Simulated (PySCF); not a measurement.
# C6H8O: a tour of settings

Which settings matter for C6H8O (`CC1=CCCC1=O`), and how do bad ones show?

Programs: PySCF 2.14.0, with density-fitted response routines of our own. Each step states its level of theory. These are calculated values for one molecule in the gas phase, unless marked as measured. Atoms count from 0, in the outputs and in this text.

**1. Starting geometry**

15 atoms, charge 0, multiplicity 1; geometry from: GFN2-xTB.

Bonds of the start (Å): C0–C1 1.49, C1–C2 1.34, C2–C3 1.49, C3–C4 1.53, C4–C5 1.52, C5–O6 1.21, C5–C1 1.48, C0–H7 1.09, C0–H8 1.09, C0–H9 1.09, C2–H10 1.08, C3–H11 1.09, C3–H12 1.09, C4–H13 1.09, C4–H14 1.09.

**2. J couplings: PBE0/pcX-1**

Job settings and geometry (Å):

```
{"job": {"kind": "j", "xc": "PBE0", "basis": "pcX-1", "scf": {"guess": "1e", "max_cycle": 98}}, "charge": 0, "multiplicity": 1}
C      2.202795    -0.101275    -0.246024
C      0.725093    -0.094866    -0.074586
C     -0.095365    -1.118191     0.175826
C     -1.529780    -0.716475     0.287278
C     -1.512912     0.796007     0.057741
C     -0.053222     1.156500    -0.169673
O      0.376870     2.263771    -0.386717
H      2.461982     0.296636    -1.226263
H      2.606444    -1.105520    -0.145628
H      2.661046     0.548953     0.498080
H      0.203036    -2.146938     0.294215
H     -2.134612    -1.241146    -0.455827
H     -1.926916    -0.981620     1.269859
H     -2.096523     1.096042    -0.812567
H     -1.892349     1.356112     0.912374
```

Level: PBE0/pcX-1.

Run with:

```sh
$ OMP_NUM_THREADS=1 python probes_run.py task.json out
```

The driver reads the jobs from task.json and runs them one after another.

The log of the run:

```text
KeyError: 'Element h (Z=1) not found in basis pcX-1 version 1'
```

Wall time 0.03 s (1 thread of Intel Xeon Platinum 8375C at 2.90GHz, shared host).

**What went wrong.** The basis pcX-1 has no functions for an element of the molecule, so the input was refused before any integral. The remedy is to choose a basis that covers all elements.

**3. Indirect couplings: KT3/6-31G-J**

The job, as its differences from that of step 2:

```diff
@@ -1,2 +1,2 @@
-{"job": {"kind": "j", "xc": "PBE0", "basis": "pcX-1", "scf": {"guess": "1e", "max_cycle": 98}}, "charge": 0, "multiplicity": 1}
+{"job": {"kind": "j", "xc": "KT3", "basis": "6-31G-J"}, "charge": 0, "multiplicity": 1}
 C      2.202795    -0.101275    -0.246024
```

With the program's defaults for keys left out, this is: KT3/6-31G-J indirect spin-spin coupling, non-relativistic, gas phase.

The log of the run:

```text
coarse grid: 12568 points
cycle   1  E = -313.4320881522  dE =  9.668e-01  |g| = 9.574e-01  |ddm| = 3.861e+00
cycle   2  E = -310.7081264662  dE =  2.724e+00  |g| = 2.859e+00  |ddm| = 4.304e+00
cycle   3  E = -313.3727269580  dE = -2.665e+00  |g| = 9.162e-01  |ddm| = 4.233e+00
cycle   4  E = -313.6261236913  dE = -2.534e-01  |g| = 1.624e-01  |ddm| = 1.268e+00
cycle   5  E = -313.6149833623  dE =  1.114e-02  |g| = 2.493e-01  |ddm| = 5.123e-01
cycle   6  E = -313.6325752883  dE = -1.759e-02  |g| = 4.920e-02  |ddm| = 3.343e-01
cycle   7  E = -313.6331939949  dE = -6.187e-04  |g| = 1.222e-02  |ddm| = 6.274e-02
cycle   8  E = -313.6332370537  dE = -4.306e-05  |g| = 2.010e-03  |ddm| = 2.255e-02
cycle   9  E = -313.6332377498  dE = -6.961e-07  |g| = 1.122e-03  |ddm| = 3.880e-03
final grid: 121432 points
cycle  10  E = -313.5101272646  dE = -5.042e-04  |g| = 1.337e-02  |ddm| = 6.592e-02
cycle  11  E = -313.5099870684  dE =  1.402e-04  |g| = 2.860e-02  |ddm| = 4.589e-02
cycle  12  E = -313.5101412533  dE = -1.542e-04  |g| = 6.701e-03  |ddm| = 4.376e-02
cycle  13  E = -313.5101507349  dE = -9.482e-06  |g| = 2.351e-03  |ddm| = 1.194e-02
cycle  14  E = -313.5101519957  dE = -1.261e-06  |g| = 1.029e-03  |ddm| = 3.421e-03
cycle  15  E = -313.5101522725  dE = -2.768e-07  |g| = 2.002e-04  |ddm| = 1.388e-03
cycle  16  E = -313.5101522852  dE = -1.265e-08  |g| = 3.620e-05  |ddm| = 3.204e-04
cycle  17  E = -313.5101522855  dE = -3.324e-10  |g| = 6.065e-06  |ddm| = 6.632e-05
converged SCF energy = -313.5101522855

Indirect spin-spin couplings (Hz)
  i      j    bonds     total        FC       PSO       DSO        SD
  0 C    1 C    1     39.370    40.269    -1.145     0.245         -
  0 C    2 C    2      2.471     2.824    -0.318    -0.035         -
  0 C    3 C    3      4.637     4.735    -0.025    -0.073         -
  0 C    4 C    3      1.292     1.310     0.053    -0.071         -
  0 C    5 C    2      3.044     3.113    -0.090     0.021         -
  0 C    6 O    3     -0.202    -0.201    -0.002     0.002         -
  0 C    7 H    1    143.024   141.137     1.108     0.780         -
  0 C    8 H    1    142.096   140.149     1.184     0.762         -
  0 C    9 H    1    142.882   140.992     1.109     0.780         -
  0 C   10 H    3      3.995     4.095    -0.029    -0.070         -
  0 C   11 H    4     -1.824    -1.661     0.126    -0.290         -
  0 C   12 H    4     -1.828    -1.665     0.126    -0.289         -
  1 C    2 C    1     69.134    77.114    -8.249     0.269         -
  1 C    3 C    2      1.457     1.765    -0.323     0.016         -
  1 C    4 C    2     23.467    23.730    -0.302     0.040         -
  1 C    5 C    1     42.658    45.038    -2.733     0.352         -
  1 C    6 O    2     -0.838    -1.248     0.393     0.017         -
  1 C    7 H    2     -9.702    -9.710    -0.007     0.014         -
  1 C    8 H    2     -5.131    -4.829    -0.256    -0.046         -
  1 C    9 H    2     -9.747    -9.758    -0.006     0.016         -
  1 C   10 H    2      3.294     4.992    -1.344    -0.354         -
  1 C   11 H    3      5.864     6.216    -0.041    -0.311         -
  1 C   12 H    3      5.877     6.229    -0.041    -0.310         -
  1 C   13 H    3      0.517     0.805    -0.020    -0.268         -
  1 C   14 H    3      0.532     0.820    -0.020    -0.269         -
  2 C    3 C    1     29.775    31.050    -1.512     0.237         -
  2 C    4 C    2     -1.257    -1.041    -0.246     0.031         -
  2 C    5 C    2     12.107    12.627    -0.577     0.056         -
  2 C    6 O    3     -0.058    -1.022     0.907     0.058         -
  2 C    7 H    3      7.207     7.464     0.073    -0.330         -
  2 C    8 H    3      5.033     5.350    -0.380     0.063         -
  2 C    9 H    3      7.177     7.433     0.072    -0.328         -
  2 C   10 H    1    183.456   182.582    -0.114     0.988         -
  2 C   11 H    2     -9.089    -9.004    -0.008    -0.077         -
  2 C   12 H    2     -9.103    -9.020    -0.007    -0.076         -
  2 C   13 H    3      3.472     3.727     0.055    -0.310         -
  2 C   14 H    3      3.508     3.764     0.056    -0.311         -
  3 C    4 C    1     29.800    29.730    -0.161     0.231         -
  3 C    5 C    2      4.988     5.051    -0.127     0.064         -
  3 C    6 O    3      0.268     0.007     0.210     0.051         -
  3 C    7 H    4     -1.794    -1.642     0.124    -0.276         -
  3 C    8 H    4     -0.687    -0.548     0.105    -0.244         -
  3 C    9 H    4     -1.812    -1.661     0.123    -0.274         -
  3 C   10 H    2      6.056     6.363    -0.037    -0.269         -
  3 C   11 H    1    146.922   144.944     1.008     0.971         -
  3 C   12 H    1    146.912   144.933     1.008     0.971         -
  3 C   13 H    2     -2.913    -2.910     0.119    -0.122         -
  3 C   14 H    2     -2.903    -2.900     0.119    -0.123         -
  4 C    5 C    1     31.583    32.914    -1.637     0.305         -
  4 C    6 O    2      0.286    -1.712     1.973     0.025         -
  4 C    7 H    4     -0.317    -0.190     0.116    -0.242         -
  4 C    8 H    4      0.419     0.581     0.147    -0.309         -
  4 C    9 H    4     -0.314    -0.189     0.116    -0.241         -
  4 C   10 H    3      4.112     4.368     0.211    -0.467         -
  4 C   11 H    2     -3.454    -3.461     0.122    -0.115         -
  4 C   12 H    2     -3.470    -3.478     0.122    -0.115         -
  4 C   13 H    1    146.340   144.285     1.033     1.022         -
  4 C   14 H    1    146.399   144.345     1.033     1.022         -
  5 C    6 O    1     49.740    32.038    17.838    -0.136         -
  5 C    7 H    3      1.773     1.877    -0.180     0.075         -
  5 C    8 H    3      8.618     8.818     0.141    -0.341         -
  5 C    9 H    3      1.774     1.877    -0.179     0.075         -
  5 C   10 H    3     14.692    15.165    -0.058    -0.415         -
  5 C   11 H    3      1.021     1.179     0.044    -0.202         -
  5 C   12 H    3      0.968     1.125     0.043    -0.201         -
  5 C   13 H    2     -7.059    -7.019    -0.156     0.116         -
  5 C   14 H    2     -7.033    -6.992    -0.157     0.116         -
  6 O    7 H    4      0.348     0.251     0.149    -0.051         -
  6 O    9 H    4      0.353     0.255     0.148    -0.050         -
  6 O   10 H    4      0.906     0.340     0.323     0.243         -
  6 O   11 H    4     -1.048    -1.325     0.075     0.202         -
  6 O   12 H    4     -1.052    -1.329     0.075     0.201         -
  6 O   13 H    3     -1.264    -1.744     0.408     0.073         -
  6 O   14 H    3     -1.256    -1.738     0.408     0.073         -
  7 H    8 H    2    -20.140   -18.743     1.081    -2.479         -
  7 H    9 H    2    -27.592   -26.541     1.155    -2.207         -
  7 H   10 H    4     -4.577    -3.847     0.432    -1.163         -
  7 H   11 H    5      6.049     6.565     0.339    -0.855         -
  7 H   12 H    5      3.557     4.323     0.555    -1.322         -
  7 H   13 H    5     -0.550    -0.118     0.274    -0.706         -
  7 H   14 H    5     -0.567     0.162     0.522    -1.252         -
  8 H    9 H    2    -20.174   -18.777     1.081    -2.477         -
  8 H   11 H    5     -0.267     0.233     0.371    -0.870         -
  8 H   12 H    5     -0.260     0.240     0.370    -0.869         -
  8 H   13 H    5     -0.473     0.228     0.524    -1.225         -
  8 H   14 H    5     -0.471     0.230     0.525    -1.226         -
  9 H   10 H    4     -4.608    -3.880     0.429    -1.157         -
  9 H   11 H    5      3.591     4.358     0.555    -1.322         -
  9 H   12 H    5      6.108     6.619     0.335    -0.846         -
  9 H   13 H    5     -0.572     0.159     0.523    -1.254         -
  9 H   14 H    5     -0.547    -0.117     0.272    -0.701         -
 10 H   11 H    3      4.323     4.768     0.258    -0.703         -
 10 H   12 H    3      4.327     4.772     0.258    -0.703         -
 10 H   13 H    4     -1.359    -0.321     0.739    -1.778         -
 10 H   14 H    4     -1.345    -0.306     0.740    -1.779         -
 11 H   12 H    2    -28.865   -27.981     1.110    -1.995         -
 11 H   13 H    3      9.158     8.975    -0.269     0.453         -
 11 H   14 H    3      1.053     2.270     0.786    -2.004         -
 12 H   13 H    3      1.071     2.291     0.788    -2.008         -
 12 H   14 H    3      9.162     8.979    -0.269     0.451         -
 13 H   14 H    2    -28.850   -28.079     1.101    -1.873         -
```

Wall time 22 s (1 thread of Intel Xeon Platinum 8375C at 2.90GHz, shared host); peak memory 0.47 GiB.

Beyond four bonds or across contacts, the largest of 1 Hz or more: H9–H12 6.1 Hz, H7–H11 6.0 Hz, H9–H11 3.6 Hz, H7–H12 3.6 Hz.

Couplings of 1 Hz or more over one to four bonds, nine at most for each number, with means over like pairs (isotopes 13C, 1H, 17O):

```
   pair  bonds  J (Hz)  Fermi contact (Hz)  dihedral (°)
 C2–H10      1   183.5               182.6             –
 C3–H11      1   146.9               144.9             –
 C4–H13      1   146.4               144.3             –
  C0–H7      1   142.7               140.8             –
  C1–C2      1    69.1                77.1             –
  C5–O6      1    49.7                32.0             –
  C1–C5      1    42.7                45.0             –
  C0–C1      1    39.4                40.3             –
  C4–C5      1    31.6                32.9             –
H11–H12      2   -28.9               -28.0             –
H13–H14      2   -28.9               -28.1             –
  C1–C4      2    23.5                23.7             –
  H7–H8      2   -22.6               -21.4             –
  C2–C5      2    12.1                12.6             –
 C2–H11      2    -9.1                -9.0             –
  C1–H7      2    -8.2                -8.1             –
 C5–H13      2    -7.0                -7.0             –
 C3–H10      2     6.1                 6.4             –
 C5–H10      3    14.7                15.2           180
H11–H13      3     9.2                 9.0            -1
  C2–H7      3     6.5                 6.7             –
 C1–H11      3     5.9                 6.2           121
  C0–C3      3     4.6                 4.7           180
H10–H11      3     4.3                 4.8           -59
 C4–H10      3     4.1                 4.4          -180
  C5–H7      3     4.1                 4.2             –
 C0–H10      3     4.0                 4.1             0
 H7–H10      4    -3.1                -2.6             –
 C0–H11      4    -1.8                -1.7             –
  C3–H7      4    -1.4                -1.3             –
H10–H13      4    -1.4                -0.3             –
 O6–H11      4    -1.1                -1.3             –
```

Means hide unlike values in this fixed geometry: C1–H7 from -9.7 to -5.1 Hz; C5–H7 from 1.8 to 8.6 Hz. They hold only if the pairs exchange fast.

The spin-dipole term was not solved, so all couplings lack that part.

The response was solved for the nuclei of C, H alone, so couplings that need other nuclei can be missing.

Quadrupole couplings from the field gradients of the same density:

```
atom  isotope  eQq/h (MHz)     η
  O6      17O         12.2  0.21
```

(Continued in part 2 of 2.)
